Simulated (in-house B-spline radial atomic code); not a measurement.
# Og⁷⁺: starting-point dependence of G0W0 and RPA

Aim: see how far the highest quasi-particle level and the RPA correlation energy of Og⁷⁺ depend on the orbitals that they are built on.

Program: an in-house B-spline radial atomic code, version 1. Level of theory: RPA, second order, AC-SOSEX and G0W0 (contour deformation) on a non-relativistic mean field, all electrons; no spin-orbit coupling, Breit or QED terms. These are calculated values, not measurements, unless marked.

## Step 1: What is computed

```
element       : oganesson (Z = 118)
charge        : +7
electrons     : 111
configuration : [Rn] 5f14 6d10 7s1 (taken from the isoelectronic series)
Hamiltonian   : non-relativistic, point nucleus
starts        : Hartree-Fock, LDA (VWN5), PBE, PBE0, r2SCAN, HSE06, B3LYP, SCAN, TPSS, BHandHLYP, CAM-B3LYP, LC-ωPBE, ωB97X, PBEsol, BLYP, r2SCAN0, exchange-only LDA
```

The outer shells:

Og7+
```
[Rn] core
5f [↑↓][↑↓][↑↓][↑↓][↑↓][↑↓][↑↓]
6d [↑↓][↑↓][↑↓][↑↓][↑↓]
7s [↑ ]
```

## Step 2: Run with the Hartree-Fock start

Settings of the run:

```ini
Z = 118
electrons = 111.0
configuration = [Rn] 5f14 6d10 7s1
hamiltonian = nr
method = hf
lmax = 9
spin_polarised = True
box_radius = 8.41
intervals = 54
```

Launch:

```bash
python run_gw.py task.json out
```

One command runs all members of the session, one after another, from task.json.

From the run's result record (rounded, not every field):

```text
status: converged
energies [hartree]:
  mean_field: -46314.95672
  exx_total: -46314.95672
  exchange: -643.721114
  rpa: -9.6733142
  rpa_summed: -9.2969667
  direct_second_order: -10.692569
  second_order_exchange: 2.5184554
  sosex: 2.4144432
rpa_by_multipole [hartree]: [-1.4137, -3.17087, -1.63898, -1.20584, -0.744928, -0.516311, -0.316504, -0.173156, -0.0756738, -0.0288658, -0.00963396, -0.00218636, -0.000321019]
polarisability [bohr^3: independent particles, RPA]: [7.3601, 4.46582]
gap [hartree]: 0.6979593
levels [hartree]:
  - {"name": "7s up", "occ": 1, "e": -3.031628, "sx": -0.6846558, "vxc": -0.6846558, "sc": -0.07869141, "z": 0.9797981, "qp": -3.111646, "tail": -0.001326759}
  - {"name": "6d down", "occ": 1, "e": -4.679817, "sx": -1.666227, "vxc": -1.666227, "sc": -0.01932286, "z": 0.9725006, "qp": -4.703881, "tail": -0.004741799}
  - {"name": "6d up", "occ": 1, "e": -4.691483, "sx": -1.671297, "vxc": -1.671297, "sc": -0.01803973, "z": 0.9701041, "qp": -4.714231, "tail": -0.004707713}
  - {"name": "6p down", "occ": 1, "e": -7.046019, "sx": -2.226501, "vxc": -2.226501, "sc": 0.1997296, "z": 0.867703, "qp": -6.850473, "tail": -0.004183526}
  - {"name": "7s down", "occ": 0, "e": -2.599755, "sx": -0.2336648, "vxc": -0.2336648, "sc": -0.09062517, "z": 0.9755608, "qp": -2.691634, "tail": -0.001254012}
```

Wall time 16 s (1 thread, shared host).

In the record, exx_total is the Hartree-Fock functional on the start's orbitals, rpa_summed the RPA energy up to lmax and rpa the same with the tail beyond it, gap the smallest same-spin excitation energy of the start. For a level, e is the start's value, sx and sc the exchange and correlation self-energies, vxc the start's own term, z the quasi-particle weight, and qp = e + sx − vxc + sc + tail. Deeper levels of weight under 0.85 meet poles of the self-energy and are not shown.

G0W0 moves 7s↑ down by 2.18 eV, to -84.67 eV.

The largest part of the RPA energy comes from multipole 1 (34 % of the sum).

## Step 3: Run with the LDA (VWN5) start

Settings: those of step 2 with these lines changed.

```diff
@@ -4,3 +4,3 @@
 hamiltonian = nr
-method = hf
+method = lda,vwn
 lmax = 9
```

From the record:

```text
status: converged
energies [hartree]:
  mean_field: -46306.66634
  exx_total: -46314.87312
  exchange: -643.4828686
  rpa: -10.224997
  rpa_summed: -9.8408396
  direct_second_order: -11.505564
  second_order_exchange: 2.6841665
  sosex: 2.5505067
rpa_by_multipole [hartree]: [-1.50288, -3.38143, -1.73488, -1.27405, -0.7813, -0.53973, -0.328141, -0.178865, -0.0776651, -0.0295286, -0.00981965, -0.00222265, -0.000325124]
polarisability [bohr^3: independent particles, RPA]: [11.3809, 5.76641]
gap [hartree]: 0.3908233
levels [hartree]:
  - {"name": "7s up", "occ": 1, "e": -2.952735, "sx": -0.7184943, "vxc": -0.6401081, "sc": -0.09527212, "z": 0.9665507, "qp": -3.127847, "tail": -0.001453411}
  - {"name": "6d down", "occ": 1, "e": -4.347649, "sx": -1.667417, "vxc": -1.346925, "sc": -0.009289736, "z": 0.9568801, "qp": -4.682254, "tail": -0.004823522}
  - {"name": "6d up", "occ": 1, "e": -4.358104, "sx": -1.675678, "vxc": -1.352311, "sc": -0.007525479, "z": 0.9507744, "qp": -4.693772, "tail": -0.004775432}
  - {"name": "7s down", "occ": 0, "e": -2.911971, "sx": -0.2769373, "vxc": -0.6025471, "sc": -0.1225429, "z": 0.9470374, "qp": -2.710351, "tail": -0.001446967}
```

Wall time 15 s (1 thread, shared host).

The 7s↑ level moves from -80.35 to -85.11 eV (weight 0.97).

## Step 4: Run with the PBE start

Settings: those of step 3 with these lines changed.

```diff
@@ -4,3 +4,3 @@
 hamiltonian = nr
-method = lda,vwn
+method = pbe,pbe
 lmax = 9
```

From the record:

```text
status: converged
energies [hartree]:
  mean_field: -46320.16252
  exx_total: -46314.90336
  exchange: -643.6016725
  rpa: -10.217296
  rpa_summed: -9.8330041
  direct_second_order: -11.493571
  second_order_exchange: 2.6827333
  sosex: 2.5494933
rpa_by_multipole [hartree]: [-1.49775, -3.37927, -1.73421, -1.27384, -0.781291, -0.539853, -0.328237, -0.178939, -0.0776916, -0.0295396, -0.00982416, -0.00222406, -0.000325319]
polarisability [bohr^3: independent particles, RPA]: [11.4808, 5.83632]
gap [hartree]: 0.3878725
levels [hartree]:
  - {"name": "7s up", "occ": 1, "e": -2.931897, "sx": -0.7136045, "vxc": -0.6154938, "sc": -0.09409718, "z": 0.9670298, "qp": -3.125543, "tail": -0.001438538}
  - {"name": "6d down", "occ": 1, "e": -4.339529, "sx": -1.667607, "vxc": -1.340168, "sc": -0.00863125, "z": 0.9563782, "qp": -4.680429, "tail": -0.004829326}
  - {"name": "6d up", "occ": 1, "e": -4.351186, "sx": -1.67538, "vxc": -1.346406, "sc": -0.006613954, "z": 0.9433224, "qp": -4.69152, "tail": -0.004745632}
  - {"name": "7s down", "occ": 0, "e": -2.893064, "sx": -0.2728604, "vxc": -0.5790617, "sc": -0.1210643, "z": 0.9482971, "qp": -2.709358, "tail": -0.001430697}
```

It took 16 s on 1 thread, shared host.

G0W0 moves 7s↑ down by 5.27 eV, to -85.05 eV.

## Step 5: Run with the PBE0 start

Settings: those of step 4 with these lines changed.

```diff
@@ -4,3 +4,3 @@
 hamiltonian = nr
-method = pbe,pbe
+method = pbe0
 lmax = 9
```

From the record:

```text
status: converged
energies [hartree]:
  mean_field: -46320.75132
  exx_total: -46314.92701
  exchange: -643.6455417
  rpa: -10.070852
  rpa_summed: -9.6885452
  direct_second_order: -11.27087
  second_order_exchange: 2.6365324
  sosex: 2.5124336
rpa_by_multipole [hartree]: [-1.47522, -3.32234, -1.70856, -1.25558, -0.771669, -0.533651, -0.325196, -0.177454, -0.0771809, -0.0293709, -0.00977659, -0.00221477, -0.000324242]
polarisability [bohr^3: independent particles, RPA]: [9.92648, 5.3505]
gap [hartree]: 0.4686837
levels [hartree]:
  - {"name": "7s up", "occ": 1, "e": -2.964357, "sx": -0.7080764, "vxc": -0.6428301, "sc": -0.09017456, "z": 0.9711479, "qp": -3.121195, "tail": -0.00141643}
  - {"name": "6d down", "occ": 1, "e": -4.43912, "sx": -1.668267, "vxc": -1.43988, "sc": -0.01299344, "z": 0.9622099, "qp": -4.685321, "tail": -0.004820751}
  - {"name": "6d up", "occ": 1, "e": -4.450709, "sx": -1.675527, "vxc": -1.445827, "sc": -0.01254826, "z": 0.9460276, "qp": -4.697679, "tail": -0.004721075}
  - {"name": "7s down", "occ": 0, "e": -2.825685, "sx": -0.2642678, "vxc": -0.499939, "sc": -0.1123838, "z": 0.9586272, "qp": -2.703796, "tail": -0.001397591}
```

Wall time 15 s (1 thread, shared host).

The 7s↑ level moves from -80.66 to -84.93 eV (weight 0.97).

## Step 6: Run with the r2SCAN start

Settings: those of step 5 with these lines changed.

```diff
@@ -4,3 +4,3 @@
 hamiltonian = nr
-method = pbe0
+method = r2scan
 lmax = 9
```

From the record:

```text
status: converged
energies [hartree]:
  mean_field: -46320.63092
  exx_total: -46314.92813
  exchange: -643.6389421
  rpa: -10.119177
  rpa_summed: -9.7388746
  direct_second_order: -11.359195
  second_order_exchange: 2.6517385
  sosex: 2.5229528
rpa_by_multipole [hartree]: [-1.48198, -3.3512, -1.71759, -1.26082, -0.773114, -0.534036, -0.32475, -0.177038, -0.0768704, -0.0292217, -0.00972223, -0.00220103, -0.000322301]
polarisability [bohr^3: independent particles, RPA]: [11.0156, 5.6801]
gap [hartree]: 0.4049278
levels [hartree]:
  - {"name": "7s up", "occ": 1, "e": -2.923388, "sx": -0.713521, "vxc": -0.6052658, "sc": -0.09195307, "z": 0.9690948, "qp": -3.124994, "tail": -0.001397586}
  - {"name": "6d down", "occ": 1, "e": -4.368206, "sx": -1.670727, "vxc": -1.365396, "sc": -0.009748317, "z": 0.9598008, "qp": -4.688023, "tail": -0.004738936}
  - {"name": "6d up", "occ": 1, "e": -4.380916, "sx": -1.673906, "vxc": -1.369645, "sc": -0.00915913, "z": 0.9556982, "qp": -4.699028, "tail": -0.004690371}
  - {"name": "7s down", "occ": 0, "e": -2.831834, "sx": -0.2774013, "vxc": -0.5229302, "sc": -0.1161519, "z": 0.9555372, "qp": -2.703875, "tail": -0.001417912}
```

It took 15 s on 1 thread, shared host.

The 7s↑ level moves from -79.55 to -85.04 eV (weight 0.97).

## Step 7: Run with the HSE06 start

Settings: those of step 6 with these lines changed.

```diff
@@ -4,3 +4,3 @@
 hamiltonian = nr
-method = r2scan
+method = hse06
 lmax = 9
```

From the record:

```text
status: converged
energies [hartree]:
  mean_field: -46319.8963
  exx_total: -46314.92958
  exchange: -643.6391875
  rpa: -10.079691
  rpa_summed: -9.6972963
  direct_second_order: -11.286508
  second_order_exchange: 2.6406654
  sosex: 2.5154067
rpa_by_multipole [hartree]: [-1.47543, -3.32699, -1.71014, -1.25676, -0.772197, -0.534013, -0.325349, -0.17753, -0.0772044, -0.0293786, -0.00977887, -0.00221526, -0.000324331]
polarisability [bohr^3: independent particles, RPA]: [10.4034, 5.52242]
gap [hartree]: 0.4389623
levels [hartree]:
  - {"name": "7s up", "occ": 1, "e": -2.951171, "sx": -0.7074174, "vxc": -0.6284161, "sc": -0.09095518, "z": 0.9700594, "qp": -3.122543, "tail": -0.001415063}
  - {"name": "6d down", "occ": 1, "e": -4.422241, "sx": -1.667192, "vxc": -1.420452, "sc": -0.01220997, "z": 0.9612546, "qp": -4.686008, "tail": -0.004817044}
  - {"name": "6d up", "occ": 1, "e": -4.433578, "sx": -1.674533, "vxc": -1.426269, "sc": -0.01117511, "z": 0.9504068, "qp": -4.697762, "tail": -0.004744082}
  - {"name": "7s down", "occ": 0, "e": -2.840841, "sx": -0.2642633, "vxc": -0.5146517, "sc": -0.1139481, "z": 0.9561854, "qp": -2.705797, "tail": -0.001396662}
```

Run time: 16 s. Hardware: 1 thread, shared host.

The 7s↑ level moves from -80.31 to -84.97 eV (weight 0.97).

## Step 8: Run with the B3LYP start

Settings: those of step 7 with these lines changed.

```diff
@@ -4,3 +4,3 @@
 hamiltonian = nr
-method = hse06
+method = b3lyp
 lmax = 9
```

From the record:

```text
status: converged
energies [hartree]:
  mean_field: -46321.2614
  exx_total: -46314.91836
  exchange: -643.6171217
  rpa: -10.101007
  rpa_summed: -9.7184131
  direct_second_order: -11.316474
  second_order_exchange: 2.6457174
  sosex: 2.5197913
rpa_by_multipole [hartree]: [-1.48124, -3.33395, -1.71366, -1.25906, -0.773433, -0.534719, -0.325695, -0.177688, -0.0772607, -0.0293949, -0.00978326, -0.00221572, -0.000324401]
polarisability [bohr^3: independent particles, RPA]: [10.2511, 5.45793]
gap [hartree]: 0.451566
levels [hartree]:
  - {"name": "7s up", "occ": 1, "e": -2.96889, "sx": -0.7079148, "vxc": -0.6450238, "sc": -0.09114285, "z": 0.9701441, "qp": -3.124342, "tail": -0.00141839}
  - {"name": "6d down", "occ": 1, "e": -4.415588, "sx": -1.665487, "vxc": -1.409772, "sc": -0.0118848, "z": 0.9610124, "qp": -4.687998, "tail": -0.004810076}
  - {"name": "6d up", "occ": 1, "e": -4.425345, "sx": -1.674183, "vxc": -1.415034, "sc": -0.01073803, "z": 0.9524169, "qp": -4.699984, "tail": -0.004751602}
  - {"name": "7s down", "occ": 0, "e": -2.860605, "sx": -0.2627271, "vxc": -0.5298092, "sc": -0.113956, "z": 0.9556581, "qp": -2.708867, "tail": -0.001387941}
```

It took 16 s on 1 thread, shared host.

The 7s↑ level moves from -80.79 to -85.02 eV (weight 0.97).

## Step 9: Run with the SCAN start

Settings: those of step 8 with these lines changed.

```diff
@@ -4,3 +4,3 @@
 hamiltonian = nr
-method = b3lyp
+method = scan,scan
 lmax = 9
```

From the record:

```text
status: converged
energies [hartree]:
  mean_field: -46321.99666
  exx_total: -46314.91989
  exchange: -643.6319386
  rpa: -10.124309
  rpa_summed: -9.7439572
  direct_second_order: -11.366184
  second_order_exchange: 2.6528919
  sosex: 2.5239364
rpa_by_multipole [hartree]: [-1.48323, -3.35299, -1.71852, -1.26135, -0.773443, -0.534182, -0.324833, -0.177058, -0.0768797, -0.0292246, -0.00972283, -0.00220097, -0.000322218]
polarisability [bohr^3: independent particles, RPA]: [10.9668, 5.6446]
gap [hartree]: 0.4060357
levels [hartree]:
  - {"name": "7s up", "occ": 1, "e": -2.939392, "sx": -0.7133592, "vxc": -0.6220308, "sc": -0.09270333, "z": 0.9686214, "qp": -3.124823, "tail": -0.001398795}
  - {"name": "6d down", "occ": 1, "e": -4.369104, "sx": -1.67281, "vxc": -1.370593, "sc": -0.009710653, "z": 0.9598655, "qp": -4.68577, "tail": -0.004738695}
  - {"name": "6d up", "occ": 1, "e": -4.378737, "sx": -1.674498, "vxc": -1.370735, "sc": -0.00927129, "z": 0.9549568, "qp": -4.69646, "tail": -0.004687909}
  - {"name": "7s down", "occ": 0, "e": -2.831962, "sx": -0.2743094, "vxc": -0.5199341, "sc": -0.1158796, "z": 0.9553654, "qp": -2.703625, "tail": -0.001408766}
```

Run time: 15 s. Hardware: 1 thread, shared host.

G0W0 moves 7s↑ down by 5.05 eV, to -85.03 eV.

## Step 10: Run with the TPSS start

Settings: those of step 9 with these lines changed.

```diff
@@ -4,3 +4,3 @@
 hamiltonian = nr
-method = scan,scan
+method = tpss,tpss
 lmax = 9
```

From the record:

```text
status: converged
energies [hartree]:
  mean_field: -46319.01814
  exx_total: -46314.91919
  exchange: -643.5984998
  rpa: -10.196534
  rpa_summed: -9.8129468
  direct_second_order: -11.464005
  second_order_exchange: 2.6763098
  sosex: 2.5441569
rpa_by_multipole [hartree]: [-1.49311, -3.37342, -1.73096, -1.27133, -0.77978, -0.538766, -0.327609, -0.178597, -0.0775428, -0.0294816, -0.00980624, -0.00222014, -0.00032486]
polarisability [bohr^3: independent particles, RPA]: [11.405, 5.82321]
gap [hartree]: 0.3897602
levels [hartree]:
  - {"name": "7s up", "occ": 1, "e": -2.915018, "sx": -0.7133868, "vxc": -0.5982267, "sc": -0.09317066, "z": 0.9677006, "qp": -3.12478, "tail": -0.001430736}
  - {"name": "6d down", "occ": 1, "e": -4.346077, "sx": -1.668674, "vxc": -1.345354, "sc": -0.008564453, "z": 0.9568989, "qp": -4.682766, "tail": -0.004804777}
  - {"name": "6d up", "occ": 1, "e": -4.357896, "sx": -1.675699, "vxc": -1.351322, "sc": -0.005877964, "z": 0.9104917, "qp": -4.692705, "tail": -0.004553356}
  - {"name": "7s down", "occ": 0, "e": -2.873252, "sx": -0.2700554, "vxc": -0.554927, "sc": -0.1190101, "z": 0.9502649, "qp": -2.708804, "tail": -0.001414011}
```

It took 16 s on 1 thread, shared host.

The 7s↑ level moves from -79.32 to -85.03 eV (weight 0.97).

## Step 11: Run with the BHandHLYP start

Settings: those of step 10 with these lines changed.

```diff
@@ -4,3 +4,3 @@
 hamiltonian = nr
-method = tpss,tpss
+method = bhandhlyp
 lmax = 9
```

From the record:

```text
status: converged
energies [hartree]:
  mean_field: -46321.27885
  exx_total: -46314.94202
  exchange: -643.6653704
  rpa: -9.9326624
  rpa_summed: -9.5524318
  direct_second_order: -11.06604
  second_order_exchange: 2.594361
  sosex: 2.4778631
rpa_by_multipole [hartree]: [-1.45481, -3.2692, -1.68426, -1.23812, -0.762311, -0.527545, -0.322147, -0.175947, -0.0766567, -0.0291943, -0.0097268, -0.00220465, -0.000323128]
polarisability [bohr^3: independent particles, RPA]: [8.87607, 5.00742]
gap [hartree]: 0.5458769
levels [hartree]:
  - {"name": "7s up", "occ": 1, "e": -3.001193, "sx": -0.6994681, "vxc": -0.6689965, "sc": -0.08636153, "z": 0.9743729, "qp": -3.119412, "tail": -0.001385843}
  - {"name": "6d down", "occ": 1, "e": -4.526786, "sx": -1.665338, "vxc": -1.518566, "sc": -0.01574071, "z": 0.966363, "qp": -4.694087, "tail": -0.00478879}
  - {"name": "6d up", "occ": 1, "e": -4.536488, "sx": -1.673989, "vxc": -1.523963, "sc": -0.01173101, "z": 0.9299281, "qp": -4.702839, "tail": -0.004594146}
  - {"name": "7s down", "occ": 0, "e": -2.781667, "sx": -0.2501183, "vxc": -0.4345387, "sc": -0.104267, "z": 0.9649118, "qp": -2.702846, "tail": -0.001332363}
```

Run time: 15 s. Hardware: 1 thread, shared host.

Highest level 7s↑: -81.67 eV in the start, -84.88 eV after G0W0, weight 0.97.

## Step 12: Run with the CAM-B3LYP start

Settings: those of step 11 with these lines changed.

```diff
@@ -4,3 +4,3 @@
 hamiltonian = nr
-method = bhandhlyp
+method = camb3lyp
 lmax = 9
```

From the record:

```text
status: converged
energies [hartree]:
  mean_field: -46322.11826
  exx_total: -46314.91832
  exchange: -643.6218361
  rpa: -10.054308
  rpa_summed: -9.6721229
  direct_second_order: -11.236741
  second_order_exchange: 2.6273312
  sosex: 2.5061543
rpa_by_multipole [hartree]: [-1.47666, -3.31173, -1.70567, -1.25328, -0.770771, -0.532923, -0.324928, -0.177335, -0.0771517, -0.029359, -0.00977361, -0.00221376, -0.000324205]
polarisability [bohr^3: independent particles, RPA]: [8.7287, 4.89843]
gap [hartree]: 0.5669031
levels [hartree]:
  - {"name": "7s up", "occ": 1, "e": -3.027431, "sx": -0.7077607, "vxc": -0.7031482, "sc": -0.08794239, "z": 0.9739918, "qp": -3.121402, "tail": -0.001416795}
  - {"name": "6d down", "occ": 1, "e": -4.486077, "sx": -1.665736, "vxc": -1.479885, "sc": -0.01456846, "z": 0.9647017, "qp": -4.691308, "tail": -0.004811608}
  - {"name": "6d up", "occ": 1, "e": -4.495661, "sx": -1.674861, "vxc": -1.485293, "sc": -0.008616582, "z": 0.864683, "qp": -4.698147, "tail": -0.004301279}
  - {"name": "7s down", "occ": 0, "e": -2.796895, "sx": -0.2596881, "vxc": -0.4613767, "sc": -0.1071854, "z": 0.9643846, "qp": -2.703771, "tail": -0.001378366}
```

It took 16 s on 1 thread, shared host.

The 7s↑ level moves from -82.38 to -84.94 eV (weight 0.97).

## Step 13: Run with the LC-ωPBE start

Settings: those of step 12 with these lines changed.

```diff
@@ -4,3 +4,3 @@
 hamiltonian = nr
-method = camb3lyp
+method = lc_wpbe
 lmax = 9
```

From the record:

```text
status: converged
energies [hartree]:
  mean_field: -46319.17173
  exx_total: -46314.90927
  exchange: -643.6010177
  rpa: -10.0788
  rpa_summed: -9.6957218
  direct_second_order: -11.259792
  second_order_exchange: 2.6306236
  sosex: 2.5104582
rpa_by_multipole [hartree]: [-1.48219, -3.31557, -1.71039, -1.25676, -0.773294, -0.534545, -0.325949, -0.177886, -0.0773629, -0.0294342, -0.00979542, -0.00221861, -0.000324728]
polarisability [bohr^3: independent particles, RPA]: [7.74359, 4.47983]
gap [hartree]: 0.6687938
levels [hartree]:
  - {"name": "7s up", "occ": 1, "e": -3.067177, "sx": -0.7152466, "vxc": -0.7529807, "sc": -0.08620953, "z": 0.9765087, "qp": -3.11709, "tail": -0.001437357}
  - {"name": "6d down", "occ": 1, "e": -4.532636, "sx": -1.670506, "vxc": -1.536129, "sc": -0.01632982, "z": 0.9667185, "qp": -4.688186, "tail": -0.004843546}
  - {"name": "6d up", "occ": 1, "e": -4.543585, "sx": -1.678051, "vxc": -1.541523, "sc": -0.01424564, "z": 0.9611818, "qp": -4.699156, "tail": -0.004797439}
  - {"name": "7s down", "occ": 0, "e": -2.716354, "sx": -0.2647813, "vxc": -0.3905258, "sc": -0.1035432, "z": 0.9699205, "qp": -2.695556, "tail": -0.001403119}
```

Wall time 16 s (1 thread, shared host).

G0W0 moves 7s↑ down by 1.36 eV, to -84.82 eV.

## Step 14: Run with the ωB97X start

Settings: those of step 13 with these lines changed.

```diff
@@ -4,3 +4,3 @@
 hamiltonian = nr
-method = lc_wpbe
+method = wb97x
 lmax = 9
```

From the record:

```text
status: converged
energies [hartree]:
  mean_field: -46321.94224
  exx_total: -46314.9167
  exchange: -643.654083
  rpa: -10.037808
  rpa_summed: -9.6555345
  direct_second_order: -11.205747
  second_order_exchange: 2.6202079
  sosex: 2.5011283
rpa_by_multipole [hartree]: [-1.47451, -3.30256, -1.70299, -1.25156, -0.770227, -0.532607, -0.324887, -0.177341, -0.0771642, -0.0293679, -0.00977563, -0.00221458, -0.000324214]
polarisability [bohr^3: independent particles, RPA]: [7.82734, 4.50111]
gap [hartree]: 0.6522908
levels [hartree]:
  - {"name": "7s up", "occ": 1, "e": -3.039385, "sx": -0.7151835, "vxc": -0.7269921, "sc": -0.08648276, "z": 0.9763338, "qp": -3.115496, "tail": -0.001436438}
  - {"name": "6d down", "occ": 1, "e": -4.530075, "sx": -1.669405, "vxc": -1.535783, "sc": -0.0167359, "z": 0.9669381, "qp": -4.685267, "tail": -0.004833725}
  - {"name": "6d up", "occ": 1, "e": -4.5361, "sx": -1.678952, "vxc": -1.537997, "sc": -0.01422945, "z": 0.9608207, "qp": -4.696073, "tail": -0.004789077}
  - {"name": "7s down", "occ": 0, "e": -2.704738, "sx": -0.273253, "vxc": -0.3948454, "sc": -0.1059398, "z": 0.9694547, "qp": -2.690531, "tail": -0.001445989}
```

It took 16 s on 1 thread, shared host.

G0W0 moves 7s↑ down by 2.07 eV, to -84.78 eV.

(Continued in part 2 of 2.)
